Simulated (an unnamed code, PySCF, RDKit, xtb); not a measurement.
# GeSiH4BrOF: a search for the lowest isomer

Given the formula GeSiH4BrOF and nothing else, which arrangement of the atoms is the most stable in the gas at 298.15 K, and what are its properties?

The funnel: GFN2-xTB relaxations, single points with a density functional, relaxations at PBE0-D3(BJ)/pcseg-1, harmonic vibrations, and a last energy at a higher level. All values are calculated.

7 further runs of the same task are left out: 7 set aside as unsound or not needed.

## (1) Possible bonding patterns

All bonding patterns within simple valence rules are listed by program: one Lewis structure each, at most two rings and one unusual centre or charged pair. O–O, O–halogen and N–halogen bonds and N–N–N chains are not drawn. That gives 26 candidates.

c180 [F][Ge@H]([Br])[O][SiH3]; c208 [F][Ge-]([Br])[OH+][SiH3]; c282 [OH2+][Si-](Br)[GeH2][F]; c347 [OH][Ge@]([F])([SiH3])[Br]; c354 F[Si-](Br)[OH+][GeH3]; c375 F[Si@H](Br)[OH+][GeH2-]; c428 [OH2+][Ge-]([Br])[SiH2]F; c439 [OH2+][SiH-][Ge@H]([F])[Br]; c524 O[Si@H](Br)[GeH2][F]; c624 O[Si@H](F)[GeH2][Br]; c651 [F][Ge@H]([Br])[OH+][SiH2-]; c665 O[SiH2][Ge@H]([F])[Br]; c670 F[SiH2][O][GeH2][Br]; c675 [OH2+][Si-](F)[GeH2][Br]; c697 [F][GeH2][OH+][SiH-]Br; c701 [OH2+][GeH-][Si@H](F)Br; c719 [OH2+][Ge-]([F])[SiH2]Br; c735 [F][GeH-][OH+][SiH2]Br; c748 [OH][GeH2][Si@H](F)Br; c777 F[SiH2][OH+][GeH-][Br]; c818 [F][GeH2][O][SiH2]Br; c836 [OH][Ge@H]([Br])[SiH2]F; c858 F[SiH-][OH+][GeH2][Br]; c864 F[Si@H](Br)[O][GeH3]; c914 O[Si@](F)([GeH3])Br; c960 [OH][Ge@H]([F])[SiH2]Br.

Candidates are built by distance geometry, with a force field where one applies, in up to four conformers (letters a to d). 10 starts with atoms placed at random are added, to find patterns that the rules miss.

## (2) Cheap relaxation of all starts

All 72 starts are relaxed the same way. One of them, c711 (atoms placed at random), in full:

Input file start.xyz:

```xyz
9
c711
Br     1.520980    -1.771080    -0.357090
F     -1.379790    -1.160810     0.792880
Ge    -0.234130     1.691410     0.690580
O     -2.276660     0.098580     0.889660
Si     1.338940     0.045890    -1.370980
H      0.441620     1.907310    -0.383610
H     -1.403540    -0.252790     1.676650
H     -0.446220    -1.686070     0.148950
H      0.592680     0.338190     1.757980
```

Run with:

```bash
$ xtb start.xyz --gfn 2 --opt
```

Output (excerpt; [...] marks lines left out):

```text
* xtb version 6.7.1
[...]
          :  # basis functions                  42          :
[...]
          :  # electrons                        32          :
[...]
          :  Hamiltonian                  GFN2-xTB          :
[...]
          :  net charge                          0          :
          :  unpaired electrons                  0          :
[...]
   *** convergence criteria satisfied after 33 iterations ***
[...]
   *** GEOMETRY OPTIMIZATION CONVERGED AFTER 37 ITERATIONS ***
[...]
   *** convergence criteria satisfied after 3 iterations ***
[...]
         ::                     SUMMARY                     ::
         :::::::::::::::::::::::::::::::::::::::::::::::::::::
         :: total energy             -18.622377052775 Eh    ::
         :: gradient norm              0.002320224359 Eh/a0 ::
         :: HOMO-LUMO gap              2.499194867318 eV    ::
         ::.................................................::
         :: SCC energy               -18.671843560292 Eh    ::
         :: -> isotropic ES            0.030370066025 Eh    ::
         :: -> anisotropic ES         -0.019685892213 Eh    ::
         :: -> anisotropic XC         -0.027693435130 Eh    ::
         :: -> dispersion             -0.010276531238 Eh    ::
         :: repulsion energy           0.049466507517 Eh    ::
         :: add. restraining           0.000000000000 Eh    ::
         :: total charge              -0.000000000000 e     ::
         :::::::::::::::::::::::::::::::::::::::::::::::::::::
[...]
        16        2.0000           -0.3499934              -9.5238 (HOMO)
        17                         -0.2581497              -7.0246 (LUMO)
[...]
          | TOTAL ENERGY              -18.622377052775 Eh   |
          | GRADIENT NORM               0.002320224359 Eh/α |
          | HOMO-LUMO GAP               2.499194867318 eV   |
           -------------------------------------------------
[...]
```

## (3) The minima found

70 of the 72 relaxations converged; 4 ended on a minimum already found. 66 distinct structures remain, the lowest 22 here:

| label | start | SMILES after | spin | energy (kcal/mol) | note |
| --- | --- | --- | --- | --- | --- |
| c208a | drawn | [F][Ge][Br].[OH][SiH3] ‡ | singlet | 0.0 | loosely bound |
| c208c | drawn | [F][Ge][Br].[OH][SiH3] ‡ | singlet | 0.0 | loosely bound |
| c208b | drawn | [F][Ge][Br].[OH][SiH3] ‡ | singlet | 0.8 | fell apart |
| c670c | drawn | F[SiH2][O][GeH2][Br] | singlet | 12.5 |  |
| c670b | drawn | F[SiH2][O][GeH2][Br] | singlet | 12.6 |  |
| c777a | drawn | [GeH][Br].[OH][SiH2][F] ‡ | singlet | 12.9 | fell apart |
| c777c | drawn | [GeH][Br].[OH][SiH2][F] ‡ | singlet | 12.9 | fell apart |
| c670a | drawn | F[SiH2][O][GeH2][Br] | singlet | 13.8 |  |
| c864c | drawn | F[Si@H](Br)[O][GeH3] | singlet | 24.1 |  |
| c864b | drawn | F[Si@H](Br)[O][GeH3] | singlet | 24.1 |  |
| c864a | drawn | F[Si@H](Br)[O][GeH3] | singlet | 24.5 |  |
| c180a | drawn | [F][Ge@H]([Br])[O][SiH3] | singlet | 24.8 |  |
| c735b | drawn | [F][GeH].[OH][SiH2][Br] ‡ | singlet | 25.9 | fell apart |
| c735a | drawn | [F][GeH].[OH][SiH2][Br] ‡ | singlet | 26.4 | fell apart |
| c735c | drawn | [F][GeH].[OH][SiH2][Br] ‡ | singlet | 27.0 | fell apart |
| c818b | drawn | [F][GeH2][O][SiH2]Br | singlet | 27.5 |  |
| c818c | drawn | [F][GeH2][O][SiH2]Br | singlet | 27.6 |  |
| c818a | drawn | [F][GeH2][O][SiH2]Br | singlet | 27.6 |  |
| c624b | drawn | O[Si@H](F)[GeH2][Br] | singlet | 30.0 |  |
| c858a | drawn | O[Si@H](F)[GeH2][Br] | singlet | 31.3 | bonds changed |
| c624a | drawn | O[Si@H](F)[GeH2][Br] | singlet | 31.6 |  |
| c651b | drawn | O[SiH2][Ge@H]([F])[Br] | singlet | 34.8 | bonds changed |

‡ marks the bonded skeleton alone, with all bonds drawn single: no Lewis structure was assigned that passes a check against the bond lengths.

## (4) Screening with a density functional

A choice of the minima (the low ones first, few conformers of a pattern, up to a cap) and the lowest that fell apart get a single point at r2SCAN-D4/def2-SVP on the tight-binding geometry, and one at HF/STO-3G for comparison. The lowest singlets are also tried as triplets at the same geometry (label ending in t). Within 30 kcal/mol but not screened, among others: c670a, c864a, c818a. The first, c208a:

Input file input.yaml:

```yaml
crystal:
  periodic: [false, false, false]
  atoms:
    - symbol: Br
      position_ang: [0.235127, 2.502486, -3.513703]
    - symbol: F
      position_ang: [0.144891, 2.633104, -0.312642]
    - symbol: Ge
      position_ang: [-1.141642, 2.968171, -1.631205]
    - symbol: O
      position_ang: [-1.427730, 0.611528, -1.256848]
    - symbol: Si
      position_ang: [-2.038844, -0.748355, -1.985050]
    - symbol: H
      position_ang: [-0.652480, 0.508358, -0.699293]
    - symbol: H
      position_ang: [-3.324266, -0.249596, -2.458873]
    - symbol: H
      position_ang: [-1.129948, -1.160252, -3.047699]
    - symbol: H
      position_ang: [-2.146165, -1.735963, -0.913240]
basis:
  gaussian:
    orbitals: def2-SVP
magnetization:
  spin_polarized: false
  initial_magnetization: 0
hamiltonian:
  xc: {name: r2SCAN}
  dispersion: d4
scf:
  lower_state_search: off
output: {orbitals: {seedname: orbitals}}
```

Run with:

```bash
$ dft run input.yaml --threads 2 --pin off --max-ram 4350MiB --events-out events.jsonl --progress --plain --runs-dir runs
```

Output (excerpt; [...] marks lines left out):

```text
Warning: RAYON_NUM_THREADS=2 ignored (pool sized by the plan → 2); use --threads N
Functional definition: r2SCAN
  name "r2SCAN"
[...]
1415 factors; their error is unknown
[...]
mean field -139249.27997361 eV, -5117.3166524782 hartree, gradient 4.2e-6 eV, S^2 0.000000; 0 other end points of the search recorded, 0 dependent functions left out
reference -139249.27998409 eV, -5117.3166528634 hartree; 51, 51 occupied and 79, 79 virtual orbitals, 1415 factors
Total energy: -139249.33919744 eV, -5117.3188289137 hartree
Checks for a lower state left out: stability, starts, cluster_reference, orbital_swaps, neighbouring_geometries, increment
```

Wall time 1.5 s (2 threads of Intel Xeon 6975P-C (Granite Rapids), shared host).

Relative energies in kcal/mol, each column from its lowest structure that stays in one piece:

| label | SMILES | spin | GFN2-xTB | HF/STO-3G | r2SCAN-D4/def2-SVP |
| --- | --- | --- | --- | --- | --- |
| c864b | F[Si@H](Br)[O][GeH3] | singlet | 24.1 | 0.1 | 0.0 |
| c864c | F[Si@H](Br)[O][GeH3] | singlet | 24.1 | 0.0 | 0.0 |
| c670b | F[SiH2][O][GeH2][Br] | singlet | 12.6 | 2.6 | 5.4 |
| c670c | F[SiH2][O][GeH2][Br] | singlet | 12.5 | 2.3 | 5.4 |
| c818b | [F][GeH2][O][SiH2]Br | singlet | 27.5 | 11.6 | 18.2 |
| c818c | [F][GeH2][O][SiH2]Br | singlet | 27.6 | 11.6 | 18.3 |
| c180a | [F][Ge@H]([Br])[O][SiH3] | singlet | 24.8 | 9.2 | 22.1 |
| c208a | [F][Ge][Br].[OH][SiH3] ‡ | singlet | 0.0 | 53.7 | 32.1 |
| c208c | [F][Ge][Br].[OH][SiH3] ‡ | singlet | 0.0 | 53.8 | 32.1 |
| c208b | [F][Ge][Br].[OH][SiH3] ‡ | singlet | 0.8 | 52.7 | 33.5 |
| c670bt | F[SiH2][O][GeH2][Br] | triplet | – | – | 152.9 |
| c864bt | F[Si@H](Br)[O][GeH3] | triplet | – | – | 162.5 |

‡ marks the bonded skeleton alone, with all bonds drawn single: no Lewis structure was assigned that passes a check against the bond lengths.

Measured from c864b, GFN2-xTB misplaces c208c by 56 kcal/mol against r2SCAN-D4/def2-SVP, so minima dropped on its energies alone could hide the lowest isomer.

## (5) Refinement at PBE0-D3(BJ)/pcseg-1

6 candidates are relaxed at PBE0-D3(BJ)/pcseg-1 (chosen among the lowest in one piece). The first, c864b:

Input file input.yaml:

```yaml
crystal:
  periodic: [false, false, false]
  atoms:
    - {symbol: Br, position_ang: [0.539894, 0.932984, 1.459104]}
    - {symbol: F, position_ang: [2.032352, 3.128371, 0.037323]}
    - {symbol: Ge, position_ang: [0.130102, 0.841661, -2.565759]}
    - {symbol: O, position_ang: [0.081541, 2.135880, -1.374512]}
    - {symbol: Si, position_ang: [0.521694, 2.620015, 0.081367]}
    - {symbol: H, position_ang: [-0.352459, 3.681058, 0.494130]}
    - {symbol: H, position_ang: [-0.902869, 1.305822, -3.539341]}
    - {symbol: H, position_ang: [1.529170, 0.842106, -3.098219]}
    - {symbol: H, position_ang: [-0.228896, -0.404692, -1.816588]}
basis:
  gaussian:
    orbitals: pcseg-1.json
hamiltonian:
  xc: {name: PBE0}
  dispersion: d3bj
total_charge: 0
relax:
  f_tol: 0.003
scf:
  lower_state_search: off
```

The basis set pcseg-1 is read from a file made from the Basis Set Exchange's data (not shown).

Run with:

```bash
$ dft run input.yaml --threads 2 --pin off --max-ram 4350MiB --events-out events.jsonl --progress --plain --runs-dir runs
```

Output (excerpt; [...] marks lines left out):

```text
Warning: RAYON_NUM_THREADS=2 ignored (pool sized by the plan → 2); use --threads N
[...]
Functional definition: PBE0
  name "PBE0"
[...]
1204 factors; integrals over basis functions are off by at most 3.2e-4 eV
[...]
mean field -139236.17667049 eV, -5116.8351149701 hartree, gradient 3.3e-6 eV, S^2 0.000000; 0 other end points of the search recorded, 0 dependent functions left out
[...]
Atom 5 at    -0.364601     3.548524     0.818581 Å, force     0.000100    -0.000230    -0.000260 eV/Å
Atom 6 at    -0.486523     1.334680    -3.831165 Å, force     0.000415     0.000139     0.000099 eV/Å
Atom 7 at     1.576512     0.537025    -2.563272 Å, force     0.000058    -0.000126    -0.000408 eV/Å
Atom 8 at    -0.726144    -0.341648    -1.925426 Å, force     0.000056    -0.000120    -0.000180 eV/Å
Dipole moment:    -0.247940    -0.269442    -0.338489 e Å
Checks for a lower state left out: stability, starts, cluster_reference, orbital_swaps, neighbouring_geometries, increment
```

Run time: 62 s. Hardware: 2 threads of Intel Xeon 6975P-C (Granite Rapids), shared host.

Energy change by step (eV): 0.0000, -0.1452, -0.1623, -0.1725, -0.1776, -0.1826, -0.1838, -0.1821, -0.1840, -0.1849, -0.1855, -0.1872, -0.1881, -0.1872, -0.1891, -0.1894, -0.1900, -0.1904, -0.1905, -0.1906, -0.1907, -0.1907, -0.1908, -0.1908.

After the run. Bond lengths: Ge3–O4 1.832 Å, Br1–Si5 2.226 Å, F2–Si5 1.620 Å, O4–Si5 1.620 Å, Si5–H6 1.472 Å, Ge3–H7 1.528 Å, Ge3–H8 1.531 Å, Ge3–H9 1.530 Å. Some angles: Ge3–O4–Si5 132.9°, Br1–Si5–F2 105.9°, Br1–Si5–O4 110.3°, F2–Si5–O4 110.7°, O4–Ge3–H7 103.5°, O4–Ge3–H8 107.7°, O4–Ge3–H9 106.4°, Br1–Si5–H6 110.2°, F2–Si5–H6 108.3°, O4–Si5–H6 111.2°.

## (6) The relaxed candidates

```
label     spin  r2SCAN-D4/def2-SVP (kcal/mol)  PBE0-D3(BJ)/pcseg-1, relaxed (kcal/mol)  time                   note
c864b  singlet                            0.0                                      0.0  62 s                       
c864c  singlet                            0.0                                      0.0  57 s  same minimum as c864b
c670c  singlet                            5.4                                      5.2  56 s  same minimum as c670b
c670b  singlet                            5.4                                      5.2  55 s                       
c818b  singlet                           18.2                                     18.5  58 s                       
c818c  singlet                           18.3                                     18.5  57 s  same minimum as c818b
```

c864b: Bond lengths: Ge3–O4 1.832 Å, Br1–Si5 2.226 Å, F2–Si5 1.620 Å, O4–Si5 1.620 Å, Si5–H6 1.472 Å, Ge3–H7 1.528 Å, Ge3–H8 1.531 Å, Ge3–H9 1.530 Å. Some angles: Ge3–O4–Si5 132.9°, Br1–Si5–F2 105.9°, Br1–Si5–O4 110.3°, F2–Si5–O4 110.7°, O4–Ge3–H7 103.5°, O4–Ge3–H8 107.7°, O4–Ge3–H9 106.4°, Br1–Si5–H6 110.2°, F2–Si5–H6 108.3°, O4–Si5–H6 111.2°.

c864c: Bond lengths: Ge3–O4 1.832 Å, Br1–Si5 2.226 Å, F2–Si5 1.620 Å, O4–Si5 1.620 Å, Si5–H6 1.472 Å, Ge3–H7 1.530 Å, Ge3–H8 1.531 Å, Ge3–H9 1.528 Å. Some angles: Ge3–O4–Si5 132.9°, Br1–Si5–F2 105.9°, Br1–Si5–O4 110.3°, F2–Si5–O4 110.8°, O4–Ge3–H7 106.4°, O4–Ge3–H8 107.7°, O4–Ge3–H9 103.5°, Br1–Si5–H6 110.2°, F2–Si5–H6 108.2°, O4–Si5–H6 111.2°.

c670c: Bond lengths: Br1–Ge3 2.322 Å, Ge3–O4 1.799 Å, F2–Si5 1.629 Å, O4–Si5 1.648 Å, Si5–H6 1.481 Å, Si5–H7 1.482 Å, Ge3–H8 1.527 Å, Ge3–H9 1.525 Å. Some angles: Br1–Ge3–O4 107.9°, Ge3–O4–Si5 133.0°, F2–Si5–O4 109.0°, Br1–Ge3–H8 107.9°, Br1–Ge3–H9 108.6°, O4–Ge3–H8 109.0°, O4–Ge3–H9 105.8°, F2–Si5–H6 108.1°, F2–Si5–H7 106.9°, O4–Si5–H6 107.3°.

c670b: Bond lengths: Br1–Ge3 2.322 Å, Ge3–O4 1.799 Å, F2–Si5 1.629 Å, O4–Si5 1.648 Å, Si5–H6 1.482 Å, Si5–H7 1.481 Å, Ge3–H8 1.525 Å, Ge3–H9 1.527 Å. Some angles: Br1–Ge3–O4 108.0°, Ge3–O4–Si5 132.9°, F2–Si5–O4 109.0°, Br1–Ge3–H8 108.6°, Br1–Ge3–H9 107.9°, O4–Ge3–H8 105.8°, O4–Ge3–H9 109.0°, F2–Si5–H6 106.9°, F2–Si5–H7 108.1°, O4–Si5–H6 111.7°.

## (7) Harmonic analysis of the finalists

The lowest few in one piece go on as finalists. Harmonic vibrations at PBE0-D3(BJ)/pcseg-1 test each finalist and give the zero-point energy and the thermal terms. The first, c864b:

Input file input.yaml:

```yaml
crystal:
  periodic: [false, false, false]
  atoms:
    - {symbol: Br, position_ang: [1.023144, 0.846203, 1.225504]}
    - {symbol: F, position_ang: [1.915445, 3.431380, -0.218064]}
    - {symbol: Ge, position_ang: [0.074304, 0.826874, -2.503609]}
    - {symbol: O, position_ang: [-0.175694, 2.239817, -1.364469]}
    - {symbol: Si, position_ang: [0.514086, 2.660350, 0.039425]}
    - {symbol: H, position_ang: [-0.364601, 3.548524, 0.818581]}
    - {symbol: H, position_ang: [-0.486523, 1.334680, -3.831165]}
    - {symbol: H, position_ang: [1.576512, 0.537025, -2.563272]}
    - {symbol: H, position_ang: [-0.726144, -0.341648, -1.925426]}
basis:
  gaussian: {orbitals: pcseg-1.json}
scf: {lower_state_search: off}
phonons: {}
hamiltonian: {xc: {name: PBE0}, dispersion: d3bj}
```

The basis set pcseg-1 is read from a file made from the Basis Set Exchange's data (not shown).

Run with:

```bash
$ dft run input.yaml --threads 2 --pin off --max-ram 4350MiB --events-out events.jsonl --progress --plain --runs-dir runs
```

Output (excerpt; [...] marks lines left out):

```text
Warning: RAYON_NUM_THREADS=2 ignored (pool sized by the plan → 2); use --threads N
Functional definition: PBE0
  name "PBE0"
[...]
1204 factors; integrals over basis functions are off by at most 3.5e-4 eV
[...]
mean field -139236.36479719 eV, -5116.8420284990 hartree, gradient 2.5e-6 eV, S^2 0.000000; 0 other end points of the search recorded, 0 dependent functions left out
[...]
Atom 7 at     1.576512     0.537025    -2.563272 Å, force     0.000068    -0.000131    -0.000409 eV/Å
Atom 8 at    -0.726144    -0.341648    -1.925426 Å, force     0.000105    -0.000138    -0.000111 eV/Å
Dipole moment:    -0.247942    -0.269443    -0.338490 e Å
Vibrations: 34.72 63.24 67.27 203.82 241.34 351.66 424.87 525.91 631.99 638.70 805.14 821.82 850.40 870.05 871.73 889.46 1052.08 2193.06 2203.95 2214.33 2359.75 cm⁻¹, zero-point energy 1.135402 eV
Checks for a lower state left out: stability, starts, cluster_reference, orbital_swaps, neighbouring_geometries, increment
```

Wall time 1.7 min (2 threads of Intel Xeon 6975P-C (Granite Rapids), shared host).

## (8) Zero-point energy and free-energy terms

At 298.15 K and 1 atm, ideal gas, rigid rotor and harmonic oscillator:

```
label                SMILES     spin  point group  lowest mode (cm⁻¹)  zero-point (kcal/mol)  G − E (kcal/mol)
c864b  F[Si@H](Br)[O][GeH3]  singlet           C1                  35                   26.2               3.1
c670b  F[SiH2][O][GeH2][Br]  singlet           C1                  26                   26.5               3.3
c818b  [F][GeH2][O][SiH2]Br  singlet           C1                  29                   26.2               3.1
```

Chiral structures get −RT ln 2 for their mirror image.

## (9) The final energy

Single points at CCSD(T)/def2-SVP + MP2/def2-TZVPP - MP2/def2-SVP on the refined geometries decide the order.

c864b, CCSD(T)/def2-SVP:

input.yaml: that of step 7 with these lines changed.

```diff
@@ -1 +1,3 @@
+basis:
+  gaussian: {orbitals: def2-SVP}
 crystal:
@@ -12,6 +14,2 @@
     - {symbol: H, position_ang: [-0.726144, -0.341648, -1.925426]}
-basis:
-  gaussian: {orbitals: pcseg-1.json}
-scf: {lower_state_search: off}
-phonons: {}
-hamiltonian: {xc: {name: PBE0}, dispersion: d3bj}
+correlation: {method: ccsd_t, frozen_orbitals: {F: 1, H: 0, Si: 5, O: 1, Ge: 9, Br: 9}}
```

Run with:

```bash
$ dft run input.yaml --threads 2 --pin off --max-ram 4350MiB --events-out events.jsonl --progress --plain --runs-dir runs
```

Output (excerpt; [...] marks lines left out):

```text
Warning: RAYON_NUM_THREADS=2 ignored (pool sized by the plan → 2); use --threads N
Functional definition: HF
  name "HF"
[...]
1241 factors; integrals over basis functions are off by at most 1.4e-3 eV
[...]
mean field -139124.08807717 eV, -5112.7159351420 hartree, gradient 4.7e-6 eV, S^2 0.000000; 0 other end points of the search recorded, 0 dependent functions left out
25 core orbitals not correlated: weight in the atoms' cores, before any rotation towards them, 1.000 or more for the frozen orbitals, at most 0.000 for the correlated occupied ones
reference -139124.08807717 eV, -5112.7159351420 hartree; 26, 26 occupied and 79, 79 virtual orbitals, 1241 factors
second order -25.14200343 eV of doubles, -0.00000000 eV of singles
cycle   1  -24.96416046 eV  change    1.8e-1 eV  update   1.2e-1
[...]
cycle   8  -25.73109918 eV  change    4.4e-5 eV  update   3.6e-5
perturbative correction -0.57441027 eV, -0.0211091879 hartree
Total energy: -139150.39358662 eV, -5113.6826447838 hartree
```

Run time: 18 s. Hardware: 2 threads of Intel Xeon 6975P-C (Granite Rapids), shared host; peak memory 0.79 GiB.

## (10) c864b at MP2/def2-TZVPP

Input file input.yaml:

```yaml
basis:
  gaussian: {orbitals: def2-TZVPP}
crystal:
  periodic: [false, false, false]
  atoms:
    - symbol: Br
      position_ang: [1.023144, 0.846203, 1.225504]
    - symbol: F
      position_ang: [1.915445, 3.431380, -0.218064]
    - symbol: Ge
      position_ang: [0.074304, 0.826874, -2.503609]
    - symbol: O
      position_ang: [-0.175694, 2.239817, -1.364469]
    - symbol: Si
      position_ang: [0.514086, 2.660350, 0.039425]
    - symbol: H
      position_ang: [-0.364601, 3.548524, 0.818581]
    - symbol: H
      position_ang: [-0.486523, 1.334680, -3.831165]
    - symbol: H
      position_ang: [1.576512, 0.537025, -2.563272]
    - symbol: H
      position_ang: [-0.726144, -0.341648, -1.925426]
correlation: {method: mp2, frozen_orbitals: {F: 1, H: 0, Si: 5, O: 1, Ge: 9, Br: 9}}
```

Run with:

```bash
$ dft run input.yaml --threads 2 --pin off --max-ram 4350MiB --events-out events.jsonl --progress --plain --runs-dir runs
```

Output (excerpt; [...] marks lines left out):

```text
Warning: RAYON_NUM_THREADS=2 ignored (pool sized by the plan → 2); use --threads N
Functional definition: HF
  name "HF"
[...]
1602 factors; integrals over basis functions are off by at most 8.7e-4 eV
[...]
mean field -139149.15113066 eV, -5113.6369853696 hartree, gradient 7.2e-6 eV, S^2 0.000000; 0 other end points of the search recorded, 0 dependent functions left out
25 core orbitals not correlated: weight in the atoms' cores, before any rotation towards them, 1.000 or more for the frozen orbitals, at most 0.000 for the correlated occupied ones
reference -139149.15113066 eV, -5113.6369853696 hartree; 26, 26 occupied and 205, 205 virtual orbitals, 1602 factors
second order -30.90487109 eV of doubles, -0.00000000 eV of singles
Total energy: -139180.05600175 eV, -5114.7727184341 hartree
```

It took 6.9 s on 2 threads of Intel Xeon 6975P-C (Granite Rapids), shared host; peak memory 0.76 GiB.

(Continued in part 2 of 2.)
